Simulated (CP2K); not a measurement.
# C2H5BN2 (SMILES B1C=NCN1) at PM3, part 2 of 2

CP2K 2026.2. The steps go on from the part before.

## (3) The doublet anion at the same level

Contents of molecule.xyz:

```xyz
10

B      0.091120     1.151660    -0.454560
C      1.175370     0.517350     0.483540
N      0.862380    -0.675580     0.821620
C     -0.381910    -1.031230     0.224870
N     -0.820260     0.115140    -0.547960
H      0.000790     2.190720    -0.969110
H      2.105750     0.906450     0.874680
H     -0.240280    -1.919490    -0.404320
H     -1.099700    -1.291940     1.013130
H     -1.693250     0.036900    -1.041890
```

Contents of gas.inp:

```
&GLOBAL
    PROJECT_NAME gas
    RUN_TYPE ENERGY
    PRINT_LEVEL MEDIUM
&END GLOBAL

&FORCE_EVAL
    METHOD QUICKSTEP
    &DFT
        CHARGE -1
        MULTIPLICITY 2
        UKS T
        &QS
            METHOD PM3
            EPS_DEFAULT 1.0E-10
            &SE
                &COULOMB
                    CUTOFF [angstrom] 50
                    RC_RANGE [angstrom] 0
                &END COULOMB
                &EXCHANGE
                    CUTOFF [angstrom] 50
                    RC_RANGE [angstrom] 0
                &END EXCHANGE
            &END SE
        &END QS
        ! cluster boundary conditions
        &POISSON
            PERIODIC NONE
            POISSON_SOLVER ANALYTIC
        &END POISSON
        &SCF
            SCF_GUESS ATOMIC
            EPS_SCF 1.0E-07
            MAX_SCF 150
            &DIAGONALIZATION
                ALGORITHM STANDARD
            &END DIAGONALIZATION
            &MIXING
                METHOD DIRECT_P_MIXING
                ALPHA 0.4
            &END MIXING
        &END SCF
        &PRINT
            &MOMENTS
                PERIODIC F
                REFERENCE COM
                MAX_MOMENT 1
            &END MOMENTS
            &MO ON
                ENERGIES T
                OCCUPATION_NUMBERS T
                NDIGITS 6
                &EACH
                    QS_SCF 0
                &END EACH
                ADD_LAST NUMERIC
            &END MO
            &HIRSHFELD OFF
            &END HIRSHFELD
        &END PRINT
    &END DFT
    &SUBSYS
        &CELL
            ABC 15.8 16.1 14.1
            PERIODIC NONE
        &END CELL
        &TOPOLOGY
            COORD_FILE_NAME molecule.xyz
            COORD_FILE_FORMAT XYZ
            &CENTER_COORDINATES
            &END CENTER_COORDINATES
        &END TOPOLOGY
    &END SUBSYS
&END FORCE_EVAL
```

Run with:

```sh
$ OMP_NUM_THREADS=1 cp2k.psmp gas.inp > gas.out
```

What it wrote:

```text
CP2K| version string:                                       CP2K version 2026.2
 CP2K| Input file name                                                   gas.inp

 GLOBAL| Basis set file name                                           BASIS_SET
 GLOBAL| Potential file name                                           POTENTIAL
 GLOBAL| Coordinate file name                                       molecule.xyz
 GLOBAL| Method name                                                        CP2K
 GLOBAL| Project name                                                        gas
 GLOBAL| Run type                                                         ENERGY
 GLOBAL| FFT library                                                       FFTW3
 GLOBAL| Diagonalization library                                       ScaLAPACK
 GLOBAL| Global print level                                               MEDIUM
 GLOBAL| Total number of message passing processes                             1
 GLOBAL| Number of threads for this process                                    1
 GLOBAL| CPU model name                                                  UNKNOWN

 CELL| Volume [angstrom^3]:                                          3586.758000
 CELL| Vector a [angstrom]:      15.800     0.000     0.000   |a| =    15.800000
 CELL| Vector b [angstrom]:       0.000    16.100     0.000   |b| =    16.100000
 CELL| Vector c [angstrom]:       0.000     0.000    14.100   |c| =    14.100000
 CELL| Angle (b,c), alpha [degree]:                                    90.000000
 CELL| Angle (a,c), beta  [degree]:                                    90.000000
 CELL| Angle (a,b), gamma [degree]:                                    90.000000
 CELL| Numerically orthorhombic:                                             YES
 CELL| Periodicity                                                          NONE

 GENERATE|  Preliminary Number of Bonds generated:                             0
 GENERATE|  Achieved consistency in connectivity generation.

                                   2008 - 2015

 SEMIEMPIRICAL|                             Coulomb Integral cutoff/taper values
 SEMIEMPIRICAL| Cutoff [a.u.]                                             94.486
 SEMIEMPIRICAL| Taper  [a.u.]                                             94.486
 SEMIEMPIRICAL| Range  [a.u.]                                              0.000

 SEMIEMPIRICAL|                            Exchange Integral cutoff/taper values
 SEMIEMPIRICAL| Cutoff [a.u.]                                             94.486
 SEMIEMPIRICAL| Taper  [a.u.]                                             94.486
 SEMIEMPIRICAL| Range  [a.u.]                                              0.000

 ATOMIC KIND INFORMATION

  1. Atomic kind: B                                     Number of atoms:       1

     Orbital Basis Set                                              Boron_STO-6G

       Number of orbital shell sets:                                           2
       Number of orbital shells:                                               2
       Number of primitive Cartesian functions:                               12
       Number of Cartesian basis functions:                                    4
       Number of spherical basis functions:                                    4
       Norm type:                                                              2

     AE Potential information for                                          Boron
       Gaussian exponent of the core charge distribution:               2.974420
       Electronic configuration (s p d ...):                       2   1   0   0

  2. Atomic kind: C                                     Number of atoms:       2

     Orbital Basis Set                                             Carbon_STO-6G

       Number of orbital shell sets:                                           2
       Number of orbital shells:                                               2
       Number of primitive Cartesian functions:                               12
       Number of Cartesian basis functions:                                    4
       Number of spherical basis functions:                                    4
       Norm type:                                                              2

     AE Potential information for                                         Carbon
       Gaussian exponent of the core charge distribution:               3.373250
       Electronic configuration (s p d ...):                       2   2   0   0

  3. Atomic kind: N                                     Number of atoms:       2

     Orbital Basis Set                                           Nitrogen_STO-6G

       Number of orbital shell sets:                                           2
       Number of orbital shells:                                               2
       Number of primitive Cartesian functions:                               12
       Number of Cartesian basis functions:                                    4
       Number of spherical basis functions:                                    4
       Norm type:                                                              2

     AE Potential information for                                       Nitrogen
       Gaussian exponent of the core charge distribution:               3.555556
       Electronic configuration (s p d ...):                       2   3   0   0

  4. Atomic kind: H                                     Number of atoms:       5

     Orbital Basis Set                                           Hydrogen_STO-6G

       Number of orbital shell sets:                                           1
       Number of orbital shells:                                               1
       Number of primitive Cartesian functions:                                6
       Number of Cartesian basis functions:                                    1
       Number of spherical basis functions:                                    1
       Norm type:                                                              2

     AE Potential information for                                       Hydrogen
       Gaussian exponent of the core charge distribution:              12.500000
       Electronic configuration (s p d ...):                       1   0   0   0

 MOLECULE KIND INFORMATION

 All atoms are their own molecule, skipping detailed information

 TOTAL NUMBERS AND MAXIMUM NUMBERS

  Total number of            - Atomic kinds:                                   4
                             - Atoms:                                         10
                             - Shell sets:                                    15
                             - Shells:                                        15
                             - Primitive Cartesian functions:                 90
                             - Cartesian basis functions:                     25
                             - Spherical basis functions:                     25

  Maximum angular momentum of the orbital basis functions:                     1

 MODULE QUICKSTEP: ATOMIC COORDINATES IN ANGSTROM

   Atom Kind Element         X             Y             Z       Z(eff)     Mass
      1    1 B     5      7.784870      9.066045      6.609820   3.0000  10.8110
      2    2 C     6      8.869120      8.431735      7.547920   4.0000  12.0107
      3    3 N     7      8.556130      7.238805      7.886000   5.0000  14.0067
[... 6 lines of this table left out ...]
     10    4 H     1      6.000500      7.951285      6.022490   1.0000   1.0079

 SCF PARAMETERS         Density guess:                                    ATOMIC
                        --------------------------------------------------------
                        max_scf:                                             150
                        max_scf_history:                                       0
                        max_diis:                                              4
                        --------------------------------------------------------
                        eps_scf:                                        1.00E-07
                        eps_scf_history:                                0.00E+00
                        eps_diis:                                       1.00E-01
                        eps_eigval:                                     1.00E-05
                        --------------------------------------------------------
                        level_shift [a.u.]:                             0.000000
                        --------------------------------------------------------
                        Mixing method:                           DIRECT_P_MIXING
                        --------------------------------------------------------
                        No outer SCF

 PW_GRID| Information for grid number                                          1
 PW_GRID| Cutoff [a.u.]                                                      1.0
 PW_GRID| spherical cutoff:                                                   NO
 PW_GRID|   Bounds   1             -7       7                Points:          15
 PW_GRID|   Bounds   2             -7       7                Points:          15
 PW_GRID|   Bounds   3             -6       5                Points:          12
 PW_GRID| Volume element (a.u.^3)   8.965         Volume (a.u.^3)     24204.6431
 PW_GRID| Grid span                                                    FULLSPACE

 POISSON| Solver                                                        ANALYTIC
 POISSON| Periodicity                                                       NONE

 Extrapolation method: initial_guess

 Spin 1

 Number of electrons:                                                         14
 Number of occupied orbitals:                                                 14
 Number of molecular orbitals:                                                14

 Spin 2

 Number of electrons:                                                         13
 Number of occupied orbitals:                                                 13
 Number of molecular orbitals:                                                13

 Number of orbital functions:                                                 25
 Number of independent orbital functions:                                     25

 SCF WAVEFUNCTION OPTIMIZATION

  Step     Update method      Time    Convergence         Total energy    Change
  ------------------------------------------------------------------------------
     1 P_Mix/Diag. 0.40E+00    0.0     0.35401197       -18.5088168887 -1.85E+01
     2 P_Mix/Diag. 0.40E+00    0.0     0.21454661       -20.8212555614 -2.31E+00
     3 P_Mix/Diag. 0.40E+00    0.0     0.12904773       -22.5362486913 -1.71E+00
     4 P_Mix/Diag. 0.40E+00    0.0     0.07893781       -23.6874738679 -1.15E+00
     5 DIIS/Diag.  0.48E-02    0.0     0.10202548       -24.4240590977 -7.37E-01
     6 P_Mix/Diag. 0.40E+00    0.0     0.01332165       -25.6047786558 -1.18E+00
     7 DIIS/Diag.  0.16E-02    0.0     0.01269344       -25.6050838770 -3.05E-04
     8 DIIS/Diag.  0.37E-02    0.0     0.00400152       -25.6059707184 -8.87E-04
     9 DIIS/Diag.  0.39E-02    0.0     0.00251677       -25.6057853913  1.85E-04
    10 DIIS/Diag.  0.39E-02    0.0     0.00277363       -25.6057108637  7.45E-05
    11 DIIS/Diag.  0.39E-02    0.0     0.07353937       -25.6058349050 -1.24E-04
    12 DIIS/Diag.  0.21E-02    0.0     0.02223315       -25.6087531438 -2.92E-03
    13 DIIS/Diag.  0.11E-02    0.0     0.02099011       -25.6092834280 -5.30E-04
    14 DIIS/Diag.  0.76E-03    0.0     0.00367669       -25.6094896383 -2.06E-04
    15 DIIS/Diag.  0.62E-03    0.0     0.00584315       -25.6094982309 -8.59E-06
    16 DIIS/Diag.  0.24E-03    0.0     0.00292688       -25.6095313495 -3.31E-05
    17 DIIS/Diag.  0.72E-04    0.0     0.00092810       -25.6095380764 -6.73E-06
    18 DIIS/Diag.  0.38E-04    0.0     0.00023454       -25.6095388149 -7.38E-07
    19 DIIS/Diag.  0.26E-04    0.0     0.00021444       -25.6095389033 -8.85E-08
    20 DIIS/Diag.  0.99E-05    0.0     0.00007553       -25.6095389424 -3.90E-08
    21 DIIS/Diag.  0.52E-05    0.0     0.00002606       -25.6095389468 -4.43E-09
    22 DIIS/Diag.  0.36E-05    0.0     0.00002108       -25.6095389478 -1.04E-09
    23 DIIS/Diag.  0.21E-05    0.0     0.00001417       -25.6095389484 -5.82E-10
    24 DIIS/Diag.  0.12E-05    0.0     0.00000884       -25.6095389487 -2.69E-10
    25 DIIS/Diag.  0.58E-06    0.0     0.00000422       -25.6095389488 -1.20E-10
    26 DIIS/Diag.  0.41E-06    0.0     0.00000389       -25.6095389488 -4.26E-11
    27 DIIS/Diag.  0.22E-06    0.0     0.00000165       -25.6095389489 -2.37E-11
    28 DIIS/Diag.  0.22E-06    0.0     0.00000202       -25.6095389489 -4.07E-12
    29 DIIS/Diag.  0.10E-06    0.0     0.00000066       -25.6095389489 -4.14E-12
    30 DIIS/Diag.  0.66E-07    0.0     0.00000135       -25.6095389489 -6.39E-13
    31 DIIS/Diag.  0.12E-06    0.0     0.00000050       -25.6095389489  1.34E-12
    32 DIIS/Diag.  0.96E-07    0.0     0.00000038       -25.6095389489 -8.31E-13
    33 DIIS/Diag.  0.73E-07    0.0     0.00000005       -25.6095389489 -4.12E-13

  *** SCF run converged in    33 steps ***

  Core-core repulsion energy [eV]:                           1848.40231321691112
  Core Hamiltonian energy [eV]:                             -1090.11619105583668
  Two-electron integral energy [eV]:                        -2910.31423377598594
  Electronic energy [eV]:                                   -2545.27330794382988

  Total energy [eV]:                                         -696.87099472691864

  Atomic reference energy [eV]:                               696.96638253372407
  Heat of formation [kcal/mol]:                                 2.19969525570005

 MO| ALPHA EIGENVALUES AND OCCUPATION NUMBERS
 MO|
 MO|  Index      Eigenvalue [a.u.]        Eigenvalue [eV]             Occupation
 MO|      1              -1.143007             -31.102794               1.000000
 MO|      2              -0.815902             -22.201829               1.000000
 MO|      3              -0.679201             -18.481988               1.000000
[... 10 lines of this table left out ...]
 MO|     14              -0.040604              -1.104881               1.000000
 MO| Sum:                                                              14.000000
 MO| E(Fermi):           -0.040604 a.u.         -1.104881 eV

 MO| BETA EIGENVALUES AND OCCUPATION NUMBERS
 MO|
 MO|  Index      Eigenvalue [a.u.]        Eigenvalue [eV]             Occupation
 MO|      1              -1.140754             -31.041504               1.000000
 MO|      2              -0.812996             -22.122736               1.000000
 MO|      3              -0.673073             -18.315254               1.000000
[... 9 lines of this table left out ...]
 MO|     13              -0.145298              -3.953768               1.000000
 MO| Sum:                                                              13.000000
 MO| E(Fermi):           -0.145298 a.u.         -3.953768 eV

 POPULATION ANALYSIS

 # Atom  Element  Kind  Atomic population (alpha,beta)   Net charge  Spin moment
      1     B        1           1.997072     1.664465    -0.661537     0.332607
      2     C        2           2.003216     2.045454    -0.048670    -0.042239
      4     C        2           1.988872     2.059903    -0.048776    -0.071031
[... 6 lines of this table left out ...]
     10     H        4           0.490305     0.505967     0.003728    -0.015662
 # Total charge and spin        14.000000    13.000000    -1.000000

 SE_DIPOLE| Dipole type                                             non-periodic
 SE_DIPOLE| Moment [a.u.]           0.94155160       1.62632570      -0.14952168
 SE_DIPOLE| Moment [Debye]          2.39318524       4.13370722      -0.38004617
 SE_DIPOLE| Derivative [a.u.]       0.00000000       0.00000000       0.00000000

 ENERGY| Total FORCE_EVAL ( QS ) energy [hartree]            -25.609538948862202

 MEMORY| Estimated peak process memory [MiB]                                 138

 -------------------------------------------------------------------------------
 ----                             MULTIGRID INFO                            ----
 -------------------------------------------------------------------------------
 total grid count     :          1806              cutoff [a.u.]            1.00

 -------------------------------------------------------------------------------
 -                                                                             -
 -                                T I M I N G                                  -
 -                                                                             -
 -------------------------------------------------------------------------------
 SUBROUTINE                       CALLS  ASD         SELF TIME        TOTAL TIME
                                MAXIMUM       AVERAGE  MAXIMUM  AVERAGE  MAXIMUM
 CP2K                                 1  1.0    0.003    0.003    0.079    0.079
 qs_energies                          1  2.0    0.000    0.000    0.071    0.071
 scf_env_do_scf                       1  3.0    0.000    0.000    0.070    0.070
 scf_env_do_scf_inner_loop           33  4.0    0.001    0.001    0.070    0.070
 qs_scf_new_mos                      33  5.0    0.000    0.000    0.049    0.049
 calculate_dm_sparse                 66  6.0    0.000    0.000    0.026    0.026
 cp_dbcsr_plus_fm_fm_t               66  7.0    0.000    0.000    0.026    0.026
 dbcsr_multiply_generic              66  8.0    0.002    0.002    0.021    0.021
 qs_ks_update_qs_env                 33  5.0    0.000    0.000    0.017    0.017
 rebuild_ks_matrix                   33  6.0    0.000    0.000    0.016    0.016
 build_se_fock_matrix                33  7.0    0.000    0.000    0.016    0.016
 build_fock_matrix_coulomb           33  8.0    0.003    0.003    0.013    0.013
 make_m2s                           132  9.0    0.001    0.001    0.008    0.008
 copy_dbcsr_to_fm                    66  6.0    0.000    0.000    0.008    0.008
 eigensolver_simple                  66  6.0    0.002    0.002    0.007    0.007
 -------------------------------------------------------------------------------

 -------------------------------------------------------------------------------
```

It took 0.3 s on 1 thread of Arm Neoverse V1, shared host.

## (4) What came out

The summary covers parts 1 to 2.

Level: PM3.

| quantity | value |
| --- | --- |
| singlet C2H5BN2: total energy | -25.59424 Eh |
| singlet C2H5BN2: dipole moment | 2.47 D |
| singlet C2H5BN2: HOMO energy | -10.18 eV |
| singlet C2H5BN2: LUMO energy | 0.08 eV |
| singlet C2H5BN2: HOMO–LUMO gap | 10.25 eV |
| singlet C2H5BN2: heat of formation | 11.8 kcal/mol |
| doublet anion: total energy | -25.60954 Eh |
| doublet anion: HOMO energy (highest over α and β) | -1.10 eV |
| doublet anion: heat of formation | 2.2 kcal/mol |
| vertical electron affinity (to the doublet anion) | 0.416 eV |

**Reading.** At fixed nuclei the extra electron is bound by 0.42 eV (9.6 kcal/mol). A minimal valence basis can't be trusted even for the sign of an electron affinity.
